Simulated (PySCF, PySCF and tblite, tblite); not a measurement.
# C₇H₆O₃: telling isomers apart by computed NMR

Can the signals of one isomer of C₇H₆O₃ be assigned among several candidates?

Computed with tblite 0.8.0 (tight binding) and PySCF 2.14.0 (DFT, with response routines of our own); each step states its level. Atoms count from 0 throughout.

## 1. The starting structure

16 atoms, charge 0, multiplicity 1; geometry from: MMFF94s geometry. This is the first candidate.

Bonds of the start (Å): C0–C1 1.49, C0–H10 1.09, C0–H11 1.09, C0–H12 1.11, C1–C3 1.50, C1–O2 1.24, C3–C4 1.43, C3–C9 1.35, C4–C5 1.33, C4–H13 1.08, C5–C6 1.48, C5–H14 1.09, C6–O7 1.23, C6–O8 1.37, C9–H15 1.08, O8–C9 1.41.

## 2. GFN2-xTB relaxation, isomer A, conformer 1

Job settings and geometry (Å):

```
{"job": {"xc": "GFN2-xTB", "basis": "xTB", "kind": "relax"}, "charge": 0, "multiplicity": 1}
C     -2.505400     0.404700    -0.269000
C     -1.556700    -0.729100    -0.069000
O     -1.953700    -1.893500     0.043600
C     -0.086900    -0.420400     0.015400
C      0.473100     0.894600    -0.075400
C      1.793000     1.077200     0.000600
C      2.718900    -0.056400     0.204500
O      3.932600     0.134000     0.288400
O      2.158900    -1.306200     0.306600
C      0.754500    -1.451200     0.214000
H     -2.308300     0.905700    -1.219100
H     -2.453000     1.109000     0.566700
H     -3.540800     0.018100    -0.295700
H     -0.170700     1.751100    -0.236200
H      2.254700     2.064000    -0.069900
H      0.482200    -2.492500     0.319600
```

Run with:

```console
$ OMP_NUM_THREADS=1 python ens_run.py task.json out
```

One launch serves the whole session.

Standard output:

```text
step      E/eV     max force
  0    -821.99726    2.898
  1    -822.14234    2.557
  2    -822.22553    0.799
  3    -822.24579    0.563
  4    -822.26338    0.259
  5    -822.26954    0.219
  6    -822.27324    0.214
  7    -822.27669    0.160
  8    -822.27904    0.122
  9    -822.27991    0.081
 10    -822.28038    0.083
 11    -822.28106    0.068
 12    -822.28166    0.068
 13    -822.28201    0.045
 14    -822.28223    0.042
 15    -822.28241    0.042
 16    -822.28256    0.032
 17    -822.28256    0.032
 18    -822.28262    0.028
 19    -822.28268    0.023
 20    -822.28271    0.016
 21    -822.28275    0.022
 22    -822.28279    0.021
 23    -822.28281    0.018
 24    -822.28283    0.015
 25    -822.28285    0.015
 26    -822.28287    0.016
 27    -822.28289    0.012
 28    -822.28291    0.012
 29    -822.28293    0.009
 30    -822.28295    0.008
 31    -822.28296    0.009
 32    -822.28297    0.008
 33    -822.28299    0.009
 34    -822.28300    0.007
 35    -822.28300    0.006
 36    -822.28300    0.005
 37    -822.28300    0.005
 38    -822.28301    0.005
 39    -822.28301    0.003
```

The energy fell by 0.286 eV, and the atoms moved 0.05 Å (root mean square).

**GFN2-xTB relaxation, isomer A, conformer 2**

Job settings and geometry (Å):

```
{"job": {"xc": "GFN2-xTB", "basis": "xTB", "kind": "relax"}, "charge": 0, "multiplicity": 1}
C     -2.637400     0.198100    -0.138600
C     -1.492000    -0.278100     0.687600
O     -1.669900    -0.831300     1.788300
C     -0.088100    -0.085800     0.180800
C      1.037700    -0.550200     0.979300
C      2.286600    -0.386800     0.528500
C      2.564100     0.265000    -0.769900
O      3.720000     0.410900    -1.157400
O      1.481500     0.680100    -1.485400
C      0.169700     0.491400    -0.980700
H     -2.664800    -0.321300    -1.100400
H     -2.585700     1.279400    -0.280100
H     -3.587900    -0.017100     0.394000
H      0.850300    -1.027600     1.926200
H      3.150400    -0.708500     1.098200
H     -0.542100     0.890800    -1.681800
```

Standard output:

```text
step      E/eV     max force
  0    -821.94579    3.338
  1    -822.09047    3.206
  2    -822.19843    0.784
  3    -822.21703    0.555
  4    -822.23339    0.337
  5    -822.24252    0.204
  6    -822.24623    0.175
  7    -822.25066    0.191
  8    -822.25332    0.149
  9    -822.25455    0.125
 10    -822.25529    0.079
 11    -822.25605    0.073
 12    -822.25706    0.077
 13    -822.25763    0.057
 14    -822.25814    0.050
 15    -822.25848    0.042
 16    -822.25872    0.048
 17    -822.25886    0.041
 18    -822.25896    0.033
 19    -822.25896    0.033
 20    -822.25900    0.030
 21    -822.25911    0.025
 22    -822.25914    0.019
 23    -822.25919    0.030
 24    -822.25926    0.023
 25    -822.25932    0.025
 26    -822.25938    0.025
 27    -822.25942    0.023
 28    -822.25947    0.019
 29    -822.25952    0.028
 30    -822.25957    0.028
 31    -822.25961    0.020
 32    -822.25964    0.016
 33    -822.25966    0.012
 34    -822.25967    0.012
 35    -822.25968    0.010
 36    -822.25969    0.008
 37    -822.25969    0.003
```

Gain 0.314 eV; displacement 0.05 Å root mean square.

## 3. Shieldings, isomer A, conformer 1: PBE0/pcSseg-1 in tetrahydrofuran

Job settings and geometry (Å):

```
{"job": {"xc": "PBE0", "basis": "pcSseg-1", "solvent": "tetrahydrofuran", "kind": "nmr", "pop": true}, "charge": 0, "multiplicity": 1}
C     -2.487163     0.397036    -0.263247
C     -1.541008    -0.754674    -0.055486
O     -1.919480    -1.898647     0.043926
C     -0.096169    -0.419381     0.023336
C      0.444713     0.901059    -0.086287
C      1.779184     1.085929     0.000595
C      2.694048    -0.018185     0.203597
O      3.889753     0.046051     0.293377
O      2.099373    -1.275525     0.301580
C      0.795742    -1.432259     0.213470
H     -2.257375     0.906176    -1.196878
H     -2.395521     1.108960     0.554282
H     -3.505919     0.020964    -0.300166
H     -0.212852     1.742825    -0.237570
H      2.233144     2.060765    -0.076116
H      0.471931    -2.462150     0.306836
```

Standard output:

```text
coarse grid: 14584 points
cycle   1  E = -495.0847894665  dE =  2.081e+00  |g| = 1.135e+00  |ddm| = 3.966e+00
cycle   2  E = -494.4001699431  dE =  6.846e-01  |g| = 2.194e+00  |ddm| = 3.597e+00
cycle   3  E = -495.3179423234  dE = -9.178e-01  |g| = 2.502e-01  |ddm| = 2.786e+00
cycle   4  E = -495.3288254332  dE = -1.088e-02  |g| = 1.100e-01  |ddm| = 2.640e-01
cycle   5  E = -495.3307303468  dE = -1.905e-03  |g| = 3.280e-02  |ddm| = 7.986e-02
cycle   6  E = -495.3309389902  dE = -2.086e-04  |g| = 9.942e-03  |ddm| = 3.179e-02
cycle   7  E = -495.3309566143  dE = -1.762e-05  |g| = 3.817e-03  |ddm| = 1.002e-02
cycle   8  E = -495.3309593397  dE = -2.725e-06  |g| = 9.354e-04  |ddm| = 3.780e-03
final grid: 144312 points
cycle   9  E = -495.4219836574  dE = -2.292e-05  |g| = 1.657e-02  |ddm| = 5.156e-02
cycle  10  E = -495.4218727695  dE =  1.109e-04  |g| = 2.950e-02  |ddm| = 3.897e-02
cycle  11  E = -495.4220343969  dE = -1.616e-04  |g| = 2.441e-03  |ddm| = 2.710e-02
cycle  12  E = -495.4220354979  dE = -1.101e-06  |g| = 4.489e-04  |ddm| = 2.221e-03
cycle  13  E = -495.4220355283  dE = -3.045e-08  |g| = 1.815e-04  |ddm| = 4.451e-04
cycle  14  E = -495.4220355347  dE = -6.419e-09  |g| = 5.012e-05  |ddm| = 1.906e-04
cycle  15  E = -495.4220355353  dE = -5.632e-10  |g| = 1.425e-05  |ddm| = 5.442e-05
converged SCF energy = -495.4220355353

GIAO shielding tensors (ppm)
atom      isotropic    diamagn.    paramagn.     s11        s22        s33       span
  0 C      156.686     253.323     -96.638    137.089    145.424    187.544     50.455
  1 C      -14.212     244.398    -258.611   -102.127    -41.641    101.131    203.258
  2 O     -243.928     401.388    -645.316   -756.194   -337.648    362.059   1118.252
  3 C       65.144     267.875    -202.731    -24.076     53.600    165.907    189.983
  4 C       35.055     251.604    -216.549    -81.770     19.693    167.242    249.013
  5 C       67.207     256.712    -189.504    -25.389     74.454    152.557    177.946
  6 C       21.521     246.773    -225.253    -80.344     70.783     74.124    154.468
  7 O      -60.706     396.871    -457.577   -298.475   -162.331    278.690    577.166
  8 O       21.735     397.828    -376.093   -199.933     -8.238    273.376    473.309
  9 C       17.171     249.970    -232.799    -78.187     16.293    113.406    191.593
 10 H       28.891      30.041      -1.150     25.297     28.901     32.474      7.177
 11 H       28.892      30.104      -1.212     25.296     28.919     32.461      7.165
 12 H       29.407      27.401       2.006     25.927     27.853     34.441      8.514
 13 H       23.435      33.024      -9.589     20.897     21.070     28.337      7.440
 14 H       25.078      30.144      -5.066     21.987     24.630     28.617      6.630
 15 H       22.876      31.096      -8.220     18.629     23.615     26.385      7.756
```

Run time: 57 s. Hardware: 1 thread of Intel Xeon Platinum 8259CL at 2.50GHz, shared host; peak memory 1.1 GiB.

This run: HOMO -7.27 eV, LUMO -2.03 eV; dipole 5.40 D.

The fields below are evaluated on a grid from the run's orbitals.

Frontier orbitals at PBE0/pcSseg-1, with the share of their density that lies nearest to each atom:

```csv
orbital,energy (eV),lies on
HOMO,-7.27,"C3, C5 about 20 % each; O7 18 %; C9 15 %"
LUMO,-2.03,"C9 28 %; C4, C5 about 13 % each; O8 12 %"
```

ELF in a plane through or near 14 of the atoms.

Ten even steps from ' ' (0.00) to '@' (1.00):
```
                                                        
                                                        
                                                        
                      ==@@@@      ....                  
                ..    ##@@@@--  ++##**==..              
              --**==  ##@@@@--  %%@@%%%%++..            
              ==@@%%**++**%%..  ##::--@@**..            
      ..====  ..##****--****--::==%%##++..              
      --##%%++..######==%%@@==%%==--==..  ==**..        
    ..++%%******..==..  --::::%%##**@@**@@@@@@**        
    ..==%%**##**--@@**==++@@##--..**--==@@@@@@##        
      --##%%**..**==**%%..++**::  ==++--++####::        
      ..==++..  ++==..%%==++@@##  --**++::....          
              ==@@@@@@::--@@@@@@..  ....                
              %%@@@@@@    ##@@@@..                      
              ==@@@@##    ..**--                        
                  ..                                    
                                                        
                                                        
                                                        
```
The map spans 13.0 Å across and 10.2 Å up, centred on the molecule. Atoms in the plane (x, y in Å): C0 (2.5, -0.4), C1 (1.5, 0.7), O2 (1.9, 1.9), C3 (0.1, 0.4), C4 (-0.4, -0.9), C5 (-1.8, -1.1), C6 (-2.7, 0.1), O7 (-3.9, 0.0), O8 (-2.1, 1.3), C9 (-0.8, 1.5), H12 (3.5, -0.1), H13 (0.2, -1.8), H14 (-2.2, -2.0), H15 (-0.5, 2.5).

On the surface of density 0.002 e/bohr³ the electrostatic potential runs from -2.03 V near O7 to 2.03 V near H13.

## 4. Shieldings, isomer A, conformer 2: PBE0/pcSseg-1 in tetrahydrofuran

Job settings and geometry (Å):

```
{"job": {"xc": "PBE0", "basis": "pcSseg-1", "solvent": "tetrahydrofuran", "kind": "nmr", "pop": false}, "charge": 0, "multiplicity": 1}
C     -2.607622     0.198112    -0.136064
C     -1.471073    -0.295526     0.720545
O     -1.649175    -0.832341     1.787900
C     -0.095772    -0.094005     0.193675
C      1.014038    -0.550223     0.980516
C      2.275847    -0.385650     0.536423
C      2.550936     0.250159    -0.735002
O      3.627827     0.449005    -1.227251
O      1.427378     0.669128    -1.448073
C      0.198094     0.497614    -0.993833
H     -2.597841    -0.304570    -1.100349
H     -2.518622     1.269614    -0.299009
H     -3.547868    -0.011107     0.367540
H      0.792635    -1.022211     1.926479
H      3.136582    -0.713784     1.096156
H     -0.542963     0.884730    -1.681064
```

Standard output:

```text
coarse grid: 14584 points
cycle   1  E = -495.0853374799  dE =  2.072e+00  |g| = 1.134e+00  |ddm| = 3.973e+00
cycle   2  E = -494.3843652702  dE =  7.010e-01  |g| = 2.209e+00  |ddm| = 3.673e+00
cycle   3  E = -495.3180722474  dE = -9.337e-01  |g| = 2.581e-01  |ddm| = 2.854e+00
cycle   4  E = -495.3295975197  dE = -1.153e-02  |g| = 1.129e-01  |ddm| = 2.709e-01
cycle   5  E = -495.3315388317  dE = -1.941e-03  |g| = 3.537e-02  |ddm| = 8.188e-02
cycle   6  E = -495.3317902942  dE = -2.515e-04  |g| = 9.818e-03  |ddm| = 3.469e-02
cycle   7  E = -495.3318074906  dE = -1.720e-05  |g| = 3.885e-03  |ddm| = 9.370e-03
cycle   8  E = -495.3318101733  dE = -2.683e-06  |g| = 1.008e-03  |ddm| = 3.899e-03
final grid: 144312 points
cycle   9  E = -495.4234098005  dE = -2.038e-05  |g| = 1.632e-02  |ddm| = 4.237e-02
cycle  10  E = -495.4233053545  dE =  1.044e-04  |g| = 2.884e-02  |ddm| = 3.803e-02
cycle  11  E = -495.4234587028  dE = -1.533e-04  |g| = 2.403e-03  |ddm| = 2.653e-02
cycle  12  E = -495.4234597475  dE = -1.045e-06  |g| = 4.753e-04  |ddm| = 2.246e-03
cycle  13  E = -495.4234597825  dE = -3.509e-08  |g| = 1.847e-04  |ddm| = 4.617e-04
cycle  14  E = -495.4234597892  dE = -6.630e-09  |g| = 5.273e-05  |ddm| = 1.932e-04
cycle  15  E = -495.4234597898  dE = -6.107e-10  |g| = 1.780e-05  |ddm| = 5.818e-05
converged SCF energy = -495.4234597898

GIAO shielding tensors (ppm)
atom      isotropic    diamagn.    paramagn.     s11        s22        s33       span
  0 C      159.101     253.385     -94.284    139.965    145.905    191.433     51.468
  1 C      -12.300     244.479    -256.779   -100.844    -40.613    104.556    205.400
  2 O     -272.042     402.183    -674.225   -823.526   -348.148    355.547   1179.073
  3 C       63.812     268.038    -204.226    -18.855     46.984    163.307    182.162
  4 C       35.994     249.795    -213.801    -87.238     18.492    176.729    263.967
  5 C       66.466     257.286    -190.820    -26.304     74.345    151.358    177.662
  6 C       21.656     245.702    -224.046    -80.980     71.574     74.373    155.353
  7 O      -61.525     396.804    -458.329   -299.602   -165.525    280.553    580.155
  8 O       26.399     399.786    -373.387   -196.737      5.462    270.471    467.209
  9 C       16.542     250.259    -233.717    -80.240     21.027    108.839    189.079
 10 H       28.903      29.926      -1.023     25.145     28.913     32.653      7.508
 11 H       28.904      29.936      -1.033     25.140     28.925     32.645      7.505
 12 H       29.407      27.375       2.032     25.803     27.877     34.541      8.738
 13 H       23.230      32.326      -9.097     20.438     21.763     27.488      7.050
 14 H       25.021      29.308      -4.288     21.796     24.826     28.439      6.643
 15 H       22.931      31.873      -8.942     18.892     22.674     27.229      8.337
```

Wall time 44 s (1 thread of Intel Xeon Platinum 8259CL at 2.50GHz, shared host); peak memory 1.1 GiB.

In short: HOMO -7.35 eV, LUMO -2.00 eV; dipole 4.01 D.

## 5. Averages, isomer A: properties at PBE0/pcSseg-1 in tetrahydrofuran

Job settings and geometry (Å):

```
{"job": {"study": "conf", "smiles": "CC(=O)c1ccc(=O)oc1", "search": {"seed": 312, "n_embed": 60, "ff_keep": 14, "window": 2.5, "nmax": 3, "temps": [250, 298.15, 350], "t_ref": 298.15, "order": 0.001}, "level": {"nmr": {"xc": "PBE0", "basis": "pcSseg-1", "solvent": "tetrahydrofuran"}}, "kind": "conf"}, "charge": 0, "multiplicity": 1}
C     -2.607622     0.198112    -0.136064
C     -1.471073    -0.295526     0.720545
O     -1.649175    -0.832341     1.787900
C     -0.095772    -0.094005     0.193675
C      1.014038    -0.550223     0.980516
C      2.275847    -0.385650     0.536423
C      2.550936     0.250159    -0.735002
O      3.627827     0.449005    -1.227251
O      1.427378     0.669128    -1.448073
C      0.198094     0.497614    -0.993833
H     -2.597841    -0.304570    -1.100349
H     -2.518622     1.269614    -0.299009
H     -3.547868    -0.011107     0.367540
H      0.792635    -1.022211     1.926479
H      3.136582    -0.713784     1.096156
H     -0.542963     0.884730    -1.681064
```

Standard output:

```text
conformer  sym    E(xTB)   E(DFT)   G(298.15 K)  weight  dipole/D
    1     Cs      0.000    0.871    0.936   0.1708    5.397
    2     Cs      0.538    0.000    0.000   0.8292    4.011

mean shielding (ppm) by class
class atoms           250 K   298.15 K      350 K
  0 C  0            158.779    158.688    158.606
  1 C  1            -12.555    -12.627    -12.693
  2 O  2           -268.299   -267.241   -266.276
  3 C  3             63.989      64.04     64.085
  4 C  4             35.869     35.834     35.802
  5 C  5             66.565     66.593     66.618
  6 C  6             21.638     21.633     21.628
  7 O  7            -61.416    -61.385    -61.357
  8 O  8             25.778     25.602     25.442
  9 C  9             16.626     16.649     16.671
 10 H  10,11,12       29.07      29.07      29.07
 11 H  13            23.257     23.265     23.272
 12 H  14            25.028      25.03     25.032
 13 H  15            22.924     22.922      22.92
```

The search (ETKDG, MMFF94s, GFN2-xTB) embedded 60 structures, kept 2 distinct ones after the force field and 2 after xTB; 2 were carried on (window 2.5 kcal/mol at the search's own energies). Energies: PBE0/pcSseg-1 in tetrahydrofuran with D3(BJ).

Conformer by conformer (298 K):

```
no.  group  mirror pair  ΔE xTB  ΔE DFT    ΔG  weight (%)  μ (D)  O2–C1–C3–C4 (°)     A, B, C (GHz)
  1     Cs           no    0.00    0.87  0.94        17.1   5.40              180  3.71, 0.83, 0.68
  2     Cs           no    0.54    0.00  0.00        82.9   4.01                0  3.69, 0.83, 0.68
```

Energies in kcal/mol. ΔG holds xTB vibrations and rotation, symmetry numbers and mirror pairs.

Weights (%) by temperature:

```
no.  250 K  298 K  350 K
  2   86.7   82.9   79.5
  1   13.3   17.1   20.5
```

How the weights hang on the way they are made:

```
                      scheme    2   1  mean μ (D)
             DFT free energy   83  17        4.25
DFT energy, symmetry counted   81  19        4.27
            DFT energy alone   81  19        4.27
xTB energy, symmetry counted   29  71        5.00
             xTB free energy   31  69        4.97
       lowest conformer only  100   0        4.01
               equal weights   50  50        4.70
```

Shifts against references run at the same level ($^{1}$H TMS 31.70, $^{13}$C TMS 187.7, $^{17}$O H2O 343.0 ppm of shielding), by class of atoms, at 298 K:

| atoms | environment | no. 2 | no. 1 | average |
| --- | --- | --- | --- | --- |
| C1 | ketone carbonyl carbon | 200.0 | 201.9 | 200.3 |
| C9 | aromatic CH next to the ring oxygen | 171.2 | 170.5 | 171.0 |
| C6 | ring carbonyl carbon | 166.0 | 166.2 | 166.1 |
| C4 | aromatic CH | 151.7 | 152.6 | 151.9 |
| C3 | substituted aromatic carbon | 123.9 | 122.6 | 123.7 |
| C5 | aromatic CH | 121.2 | 120.5 | 121.1 |
| C0 | methyl carbon α to a carbonyl | 28.6 | 31.0 | 29.0 |
| H15 | hydrogen on an aromatic CH next to the ring oxygen | 8.76 | 8.82 | 8.77 |
| H13 | hydrogen on an aromatic CH | 8.46 | 8.26 | 8.43 |
| H14 | hydrogen on an aromatic CH | 6.68 | 6.62 | 6.66 |
| H10, H11, H12 | hydrogen on a methyl carbon α to a carbonyl | 2.62 | 2.63 | 2.62 |
| O2 | ketone oxygen | 615.1 | 586.9 | 610.3 |
| O7 | carbonyl oxygen | 404.5 | 403.7 | 404.4 |
| O8 | aromatic ring oxygen | 316.6 | 321.3 | 317.4 |

Effective distances for nuclear Overhauser effects, ⟨r⁻⁶⟩^(−1/6) over all pairs of two classes (Å): H13···H14 2.50; H10···H15 2.68; H10···H13 3.36.

[end of part 1 of 4]
